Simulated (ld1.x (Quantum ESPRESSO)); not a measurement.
# A PAW potential for terbium, from input to tests

Task: generate the file, and judge it by its errors in other configurations, its logarithmic derivatives, its ghosts and its cutoff.

Method: ld1.x (Quantum ESPRESSO) 7.5, PBE, scalar-relativistic.

## Step 1: The design

Typed settings, in words:

```
element                 : terbium (Tb, Z = 65)
type                    : PAW
frozen core             : [Kr]
valence charge          : 29
reference configuration : 4d10 4f9 5s2 5p6 5d0 6s2 6p0
partial waves           : 5s (bound): rcut 1.70, rcutus 2.05 bohr; 6s (bound): rcut 1.70, rcutus 2.05 bohr; 5p (bound): rcut 2.10, rcutus 2.30 bohr; 6p (bound, empty): rcut 2.10, rcutus 2.30 bohr; 4d (bound): rcut 0.85, rcutus 0.90 bohr; 5d (bound, empty): rcut 0.85, rcutus 0.90 bohr; 4f (bound): rcut 1.30, rcutus 1.45 bohr; 4f channel at 1.6 Ry: rcut 1.30, rcutus 1.45 bohr
local potential         : all-electron potential smoothed inside 1.80 bohr (lloc = -1)
core correction         : Bessel-smoothed model core, default radius (core density twice the valence density)
augmentation charge     : BESSEL, radius 0.90 bohr
```

The nodes and maxima of the atom's own shells, from an earlier all-electron run, set the scale for the radii.

All-electron outer shells of the reference configuration (PBE, scalar-relativistic, ld1.x):

```tsv
shell	level (eV)	outermost node (bohr)	outermost maximum (bohr)
4s	-377.63	0.28	0.50
4p	-280.37	0.28	0.53
4d	-146.92	0.26	0.55
5s	-47.48	0.64	1.18
5p	-24.83	0.69	1.35
6s	-3.70	1.60	3.54
4f	-3.03	–	0.56
5d	-1.30	0.78	2.12
6p	-1.17	1.96	4.83
```

## Step 2: Generating the potential

Tb.in

```
 &input
   title='Tb', zed=65., rel=1, dft='PBE', iswitch=3,
   config='[Xe] 4f9 5d0 6s2 6p0',
   nld=4, rlderiv=2.50, eminld=-13.0, emaxld=5.0, deld=0.04
 /
 &inputp
   pseudotype=3, lpaw=.true., tm=.true., lloc=-1, rcloc=1.80,
   nlcc=.true., new_core_ps=.true.,
   which_augfun='BESSEL', rmatch_augfun=0.90,
   file_pseudopw='Tb.UPF', file_wfcaegen='ae.wfc', file_wfcncgen='nc.wfc', file_beta='beta', file_chi='chi', file_wfcusgen='us.wfc'
 /
8
5S  1  0   2.00   0.00  1.70  2.05  0.0
6S  2  0   2.00   0.00  1.70  2.05  0.0
5P  2  1   6.00   0.00  2.10  2.30  0.0
6P  3  1   0.00   0.00  2.10  2.30  0.0
4D  3  2  10.00   0.00  0.85  0.90  0.0
5D  4  2   0.00   0.00  0.85  0.90  0.0
4F  4  3   9.00   0.00  1.30  1.45  0.0
4F  4  3   0.00   1.60  1.30  1.45  0.0
 &test
   configts(1)='4d10 4f9 5s2 5p6 5d0 6s2 6p0'
 /
```

Command:

```bash
ld1.x < Tb.in > Tb.out
```

The output, Tb.out (without the banner and most projector matrices):

```text
     Program LD1 v.7.5
     --------------------------- All-electron run ----------------------------

     Tb
     scalar relativistic calculation

     atomic number is 65.00
     dft =PBE   lsd =0 sic =0 latt =0  beta=0.20 tr2=1.0E-14
     Exchange-correlation= PBE
                           (   1   4   3   4   0   0   0)
     mesh =1263 r(mesh) =  99.54529 a.u. xmin = -7.00 dx = 0.01250
     1 Ry =  13.60569312 eV, c = 137.03599908

     n l     nl                  e(Ry)          e(Ha)          e(eV)
     1 0     1S 1( 2.00)     -3811.8057     -1905.9029    -51862.2592
     2 0     2S 1( 2.00)      -631.8709      -315.9354     -8597.0414
     2 1     2P 1( 6.00)      -561.4285      -280.7143     -7638.6239
     3 0     3S 1( 2.00)      -140.1452       -70.0726     -1906.7726
     3 1     3P 1( 6.00)      -118.4253       -59.2126     -1611.2582
     4 0     4S 1( 2.00)       -27.7556       -13.8778      -377.6348
     4 1     4P 1( 6.00)       -20.6065       -10.3033      -280.3658
     3 2     3D 1(10.00)       -90.1443       -45.0722     -1226.4764
     5 0     5S 1( 2.00)        -3.4900        -1.7450       -47.4834
     5 1     5P 1( 6.00)        -1.8249        -0.9125       -24.8292
     4 2     4D 1(10.00)       -10.7983        -5.3992      -146.9188
     4 3     4F 1( 9.00)        -0.2226        -0.1113        -3.0293
     5 2     5D 1( 0.00)        -0.0956        -0.0478        -1.3001
     6 0     6S 1( 2.00)        -0.2723        -0.1361        -3.7045
     6 1     6P 1( 0.00)        -0.0861        -0.0431        -1.1719

     final scf error:  9.3E-15 reached in  29 iterations

     Etot =  -23417.890058 Ry,  -11708.945029 Ha, -318616.625721 eV

     Ekin =   25206.987023 Ry,   12603.493512 Ha,  342958.529995 eV
     Encl =  -57232.422066 Ry,  -28616.211033 Ha, -778686.771319 eV
     Eh   =    9119.289929 Ry,    4559.644965 Ha,  124074.260275 eV
     Exc  =    -511.744945 Ry,    -255.872472 Ha,   -6962.644673 eV

     normalization and overlap integrals

     s(1S/1S) =  1.000000  <r> =   0.0215  <r2> =    0.0006  r(max) =   0.0136
     s(2S/2S) =  1.000000  <r> =   0.0915  <r2> =    0.0099  r(max) =   0.0772
     s(2P/2P) =  1.000000  <r> =   0.0809  <r2> =    0.0080  r(max) =   0.0632
     s(3S/3S) =  1.000000  <r> =   0.2393  <r2> =    0.0655  r(max) =   0.2205
     s(3P/3P) =  1.000000  <r> =   0.2381  <r2> =    0.0657  r(max) =   0.2150
     s(4S/4S) =  1.000000  <r> =   0.5414  <r2> =    0.3309  r(max) =   0.5031
     s(4P/4P) =  1.000000  <r> =   0.5736  <r2> =    0.3743  r(max) =   0.5289
     s(3D/3D) =  1.000000  <r> =   0.2165  <r2> =    0.0551  r(max) =   0.1761
     s(5S/5S) =  1.000000  <r> =   1.3267  <r2> =    1.9829  r(max) =   1.1772
     s(5P/5P) =  1.000000  <r> =   1.5733  <r2> =    2.8232  r(max) =   1.3507
     s(4D/4D) =  1.000000  <r> =   0.6238  <r2> =    0.4517  r(max) =   0.5491
     s(4F/4F) =  1.000000  <r> =   0.9101  <r2> =    1.1651  r(max) =   0.5561
     s(5D/5D) =  1.000000  <r> =   3.4626  <r2> =   15.4701  r(max) =   2.1183
     s(6S/6S) =  1.000000  <r> =   4.1636  <r2> =   19.7612  r(max) =   3.5364
     s(6P/6P) =  1.000000  <r> =   5.9742  <r2> =   41.2636  r(max) =   4.8337

     ------------------------ End of All-electron run ------------------------

     --------------------- Generating PAW atomic setup --------------------

      Generating local potential from pseudized AE potential:
      Matching radius rcloc =   1.8000

      Local pseudo, rcloc= 1.778 Estimated cut-off energy=     7.92 Ry

      Computing core charge for nlcc:

       r > 0.36 : true rho core
      Core charge pseudized with two Bessel functions
      Integrated core pseudo-charge :  24.58
      Wfc-us  5S rcutus= 2.066  Estimated cut-off energy=    12.79 Ry
      Wfc-us  6S rcutus= 2.066  Estimated cut-off energy=    25.52 Ry
      Wfc-us  5P rcutus= 2.283  Estimated cut-off energy=    16.10 Ry
      Wfc-us  6P rcutus= 2.283  Estimated cut-off energy=    28.66 Ry
      Wfc-us  4D rcutus= 0.905  Estimated cut-off energy=   146.55 Ry
      Wfc-us  5D rcutus= 0.905  Estimated cut-off energy=   247.99 Ry
      Wfc-us  4F rcutus= 1.456  Estimated cut-off energy=    75.02 Ry
      Wfc-us  4F rcutus= 1.456  Estimated cut-off energy=   125.69 Ry

     Required augmentation: BESSEL   radius:    0.900000
     Suggested rho cutoff for augmentation: 188.60 Ry

     Estimated PAW energy =-1280.575173 Ryd

     The PAW screened D coefficients
     8.04236     3.31159     0.00000     0.00000     0.00000     0.00000
     0.00000     0.00000
     3.31159     1.28304     0.00000     0.00000     0.00000     0.00000
     0.00000     0.00000
     0.00000     0.00000     1.13898     0.55412     0.00000     0.00000
     0.00000     0.00000
     0.00000     0.00000     0.55412     0.17348     0.00000     0.00000
     0.00000     0.00000
     0.00000     0.00000     0.00000     0.00000   -20.71204    -3.66376
     0.00000     0.00000
     0.00000     0.00000     0.00000     0.00000    -3.66376    -1.31492
     0.00000     0.00000
     0.00000     0.00000     0.00000     0.00000     0.00000     0.00000
    -2.32361    -2.28644
     0.00000     0.00000     0.00000     0.00000     0.00000     0.00000
    -2.28644    -5.56129

     The PAW descreened D coefficients (US)
    -7.26671    -3.39522     0.00000     0.00000     0.00000     0.00000
     0.00000     0.00000
    -3.39522    -1.52263     0.00000     0.00000     0.00000     0.00000
     0.00000     0.00000
     0.00000     0.00000     0.40118    -1.65646     0.00000     0.00000
     0.00000     0.00000
     0.00000     0.00000    -1.65646    -0.88099     0.00000     0.00000
     0.00000     0.00000
     0.00000     0.00000     0.00000     0.00000   -18.05647    -3.89624
     0.00000     0.00000
     0.00000     0.00000     0.00000     0.00000    -3.89624    -1.50660
     0.00000     0.00000
     0.00000     0.00000     0.00000     0.00000     0.00000     0.00000
     8.48252     0.61439
     0.00000     0.00000     0.00000     0.00000     0.00000     0.00000
     0.61439    -7.42432

     ------------------- End of pseudopotential generation -------------------

     [... the all-electron block is printed once more ...]


     Computing logarithmic derivative in   2.50774
     Computing logarithmic derivative in   2.50774
     Computing the partial wave expansion
     R is outside the sphere for l=    0 j= 0.00
     R is outside the sphere for l=    0 j= 0.00
     R is outside the sphere for l=    1 j= 0.00
     R is outside the sphere for l=    1 j= 0.00
     R is outside the sphere for l=    2 j= 0.00
     R is outside the sphere for l=    2 j= 0.00
     R is outside the sphere for l=    3 j= 0.00
     R is outside the sphere for l=    3 j= 0.00

     ---------------------- Testing the pseudopotential ----------------------

     Tb
     scalar relativistic calculation

     atomic number is 65.00   valence charge is 29.00
     dft = SLA  PW   PBX  PBC   lsd =0 sic =0 latt =0  beta=0.20 tr2=1.0E-14
     mesh =1263 r(mesh) =  99.54529 xmin = -7.00 dx = 0.01250

     n l     nl             e AE (Ry)        e PS (Ry)    De AE-PS (Ry)
     3 2     4D   1(10.00)      -10.79833      -10.79825       -0.00008
     4 3     4F   1( 9.00)       -0.22265       -0.22256       -0.00009
     1 0     5S   1( 2.00)       -3.48997       -3.49011        0.00015
     2 1     5P   1( 6.00)       -1.82491       -1.82497        0.00006
     4 2     5D   1( 0.00)       -0.09556       -0.09559        0.00003
     2 0     6S   1( 2.00)       -0.27228       -0.27232        0.00004
     3 1     6P   1( 0.00)       -0.08613       -0.08616        0.00003

     eps = 9.9E-15  iter = 12

     Etot =  -23417.890058 Ry,  -11708.945029 Ha, -318616.625721 eV
     Etotps = -1280.575087 Ry,    -640.287543 Ha,  -17423.111653 eV

     Ekin =    1216.152755 Ry,     608.076377 Ha,   16546.601173 eV
     Encl =   -2723.861643 Ry,   -1361.930822 Ha,  -37060.025625 eV
     Ehrt =     738.879372 Ry,     369.439686 Ha,   10052.965991 eV
     Ecxc =    -511.745571 Ry,    -255.872785 Ha,   -6962.653192 eV
     (Ecc =    -149.611970 Ry,     -74.805985 Ha,   -2035.574546 eV)

     ---------------------- End of pseudopotential test ----------------------
```

Wall time 1.7 s (1 thread of Neoverse-V2, shared host). This counts the later configuration tests of the new file too.

All-electron and pseudo partial waves u(r) = r·R(r), from the program's wave files:

```tsv
r (bohr)	5d AE	5d PS	6p AE	6p PS
0.115	0.1312	-0.0191	-0.0305	-0.0084
0.230	0.0391	-0.1180	-0.0391	-0.0326
0.345	-0.1397	-0.2558	0.0645	-0.0693
0.460	-0.2118	-0.3152	0.0991	-0.1137
0.575	-0.1775	-0.2452	0.0605	-0.1600
0.690	-0.0859	-0.1068	-0.0084	-0.2025
0.805	0.0244	0.0233	-0.0761	-0.2361
0.920	0.1324	0.1324	-0.1282	-0.2572
1.035	0.2286	0.2286	-0.1607	-0.2638
1.150	0.3096	0.3096	-0.1746	-0.2559
1.265	0.3754	0.3754	-0.1729	-0.2351
1.380	0.4271	0.4271	-0.1589	-0.2042
1.495	0.4665	0.4665	-0.1358	-0.1664
1.610	0.4954	0.4954	-0.1065	-0.1250
1.725	0.5158	0.5158	-0.0730	-0.0827
1.840	0.5292	0.5292	-0.0373	-0.0413
1.955	0.5370	0.5370	-0.0005	-0.0017
2.070	0.5404	0.5404	0.0363	0.0362
2.185	0.5403	0.5403	0.0725	0.0725
2.300	0.5376	0.5376	0.1074	0.1074
2.415	0.5328	0.5328	0.1409	0.1409
2.530	0.5265	0.5265	0.1727	0.1727
2.645	0.5191	0.5191	0.2027	0.2027
2.760	0.5108	0.5108	0.2309	0.2309
2.875	0.5019	0.5019	0.2571	0.2571
2.990	0.4927	0.4927	0.2814	0.2814
```

## Step 3: Configuration tests

Tb.test.in

```
 &input
   title='Tb', zed=65., rel=1, dft='PBE', iswitch=2,
   config='[Xe] 4f9 5d0 6s2 6p0'
 /
 &test
   file_pseudo='Tb.UPF', nconf=8,
   configts(1)='4d10 4f9 5s2 5p6 5d0 6s2 6p0',
   configts(2)='4d10 4f9 5s2 5p6 5d0 6s1 6p0',
   configts(3)='4d10 4f9 5s2 5p6 5d0 6s0 6p0',
   configts(4)='4d10 4f8 5s2 5p6 5d0 6s0 6p0',
   configts(5)='4d10 4f9 5s2 5p5 5d0 6s2 6p0',
   configts(6)='4d10 4f7 5s2 5p6 5d0 6s0 6p0',
   configts(7)='4d10 4f8 5s2 5p6 5d1 6s2 6p0',
   configts(8)='4d10 4f9 5s2 5p6 5d0 6s1.5 6p0'
 /
```

Command:

```bash
ld1.x < Tb.test.in > Tb.test.out
```

Tb.test.out, the pseudopotential blocks:

```text
     ---------------------- Testing the pseudopotential ----------------------

     Tb
     scalar relativistic calculation

     atomic number is 65.00   valence charge is 29.00
     dft =SLA  PW   PBX  PBC   lsd =0 sic =0 latt =0  beta=0.20 tr2=1.0E-14
     mesh =1263 r(mesh) =  99.54529 xmin = -7.00 dx = 0.01250

     n l     nl             e AE (Ry)        e PS (Ry)    De AE-PS (Ry)
     3 2     4D   1(10.00)      -10.79833      -10.79825       -0.00008
     4 3     4F   1( 9.00)       -0.22265       -0.22256       -0.00009
     1 0     5S   1( 2.00)       -3.48997       -3.49011        0.00015
     2 1     5P   1( 6.00)       -1.82491       -1.82497        0.00006
     4 2     5D   1( 0.00)       -0.09556       -0.09559        0.00003
     2 0     6S   1( 2.00)       -0.27228       -0.27232        0.00004
     3 1     6P   1( 0.00)       -0.08613       -0.08616        0.00003

     eps = 7.9E-15  iter = 12

     Etot =  -23417.890058 Ry,  -11708.945029 Ha, -318616.625721 eV
     Etotps = -1280.575087 Ry,    -640.287543 Ha,  -17423.111653 eV

     Ekin =    1216.152756 Ry,     608.076378 Ha,   16546.601183 eV
     Encl =   -2723.861644 Ry,   -1361.930822 Ha,  -37060.025636 eV
     Ehrt =     738.879372 Ry,     369.439686 Ha,   10052.965992 eV
     Ecxc =    -511.745571 Ry,    -255.872785 Ha,   -6962.653193 eV
     (Ecc =    -149.611970 Ry,     -74.805985 Ha,   -2035.574546 eV)

     ---------------------- End of pseudopotential test ----------------------
```

7 tests gave no usable energy difference (4d10 4f9 5s2 5p6 5d0 6s1 6p0; 4d10 4f9 5s2 5p6 5d0 6s0 6p0; 4d10 4f8 5s2 5p6 5d0 6s0 6p0; 4d10 4f9 5s2 5p5 5d0 6s2 6p0; others); the test run stopped with "negative rho".

## Step 4: Does it scatter like the atom?

Taken from the files of the generation run. The phase is arctan(r·u′/u) with u = r·R, unwrapped, with energies in Ry. A pole is an energy at which the radial function vanishes at the test radius. The pseudo phase is shifted by a multiple of π to meet the all-electron one at the reference energy. Levels narrower than the energy grid can be missing from the poles. Left out: p, where the overlap operator is not positive , so their phases aren't trusted. The last column is the largest difference on the grid between −1 and +1 Ry.

```tsv
channel	radius (bohr)	reference (Ry)	poles AE	poles PS	window around the reference with phases within 0.05 rad (Ry)	largest difference near zero (rad)
s	2.51	-0.27	-3.31, 4.77	-3.31, 4.94	the whole range	0.004
d	2.51	-0.10	-10.78, 1.41	-10.78, 1.41	below 4.6	0.000
f	2.51	-0.22	-0.15, 4.92	-0.15, 4.94	the whole range	0.000
```

Phases (rad) along the scan:

```tsv
E (Ry)	s AE	s PS	d AE	d PS
-13.00	1.454	1.454	1.459	1.459
-12.04	1.449	1.449	1.455	1.455
-11.08	1.442	1.442	1.449	1.449
-10.12	1.435	1.435	-1.698	-1.698
-9.16	1.427	1.427	-1.705	-1.705
-8.20	1.417	1.417	-1.712	-1.712
-7.24	1.403	1.403	-1.722	-1.722
-6.28	1.384	1.384	-1.734	-1.734
-5.32	1.354	1.354	-1.749	-1.749
-4.36	1.277	1.278	-1.770	-1.770
-3.40	-1.489	-1.489	-1.800	-1.800
-2.44	-1.767	-1.767	-1.851	-1.851
-1.48	-1.864	-1.863	-1.961	-1.961
-0.52	-2.025	-2.025	-2.437	-2.437
0.44	-2.561	-2.560	-4.364	-4.364
1.40	-4.001	-3.996	-4.712	-4.711
2.36	-4.466	-4.461	-4.845	-4.844
3.32	-4.610	-4.605	-4.990	-4.987
4.28	-4.685	-4.678	-5.376	-5.355
```

## Step 5: Cutoff and ghost test in a Bessel basis

A separate test, outside the generator: the pseudo-atom's Hamiltonian at the reference potential is diagonalised in spherical Bessel functions j_l(qr) that vanish at 20 bohr, with q² up to the cutoff.

No cutoffs are read. The overlap operator is not positive in p (lowest eigenvalue -0.000), so the test is not defined there. The ghost test is not conclusive.

## Step 6: Results

```
                                                quantity                        value
                                                 cutoffs               not determined
                                            bound ghosts               not determined
                                     configuration tests  no usable energy difference
largest phase difference near zero energy, channels read                    0.004 rad
         lowest eigenvalue of the overlap (Bessel basis)                   -0.000 (p)
```

In words: The overlap operator is not positive definite in p, so a plane-wave run would break down once the basis is large enough. The test run broke off, so later configurations gave nothing; no test gave an energy difference. No cutoffs are read. Ghosts could not be judged. Near zero energy the phases of the channels with partial waves that could be evaluated agree within 0.004 rad. All of this concerns the isolated atom, not yet a solid.
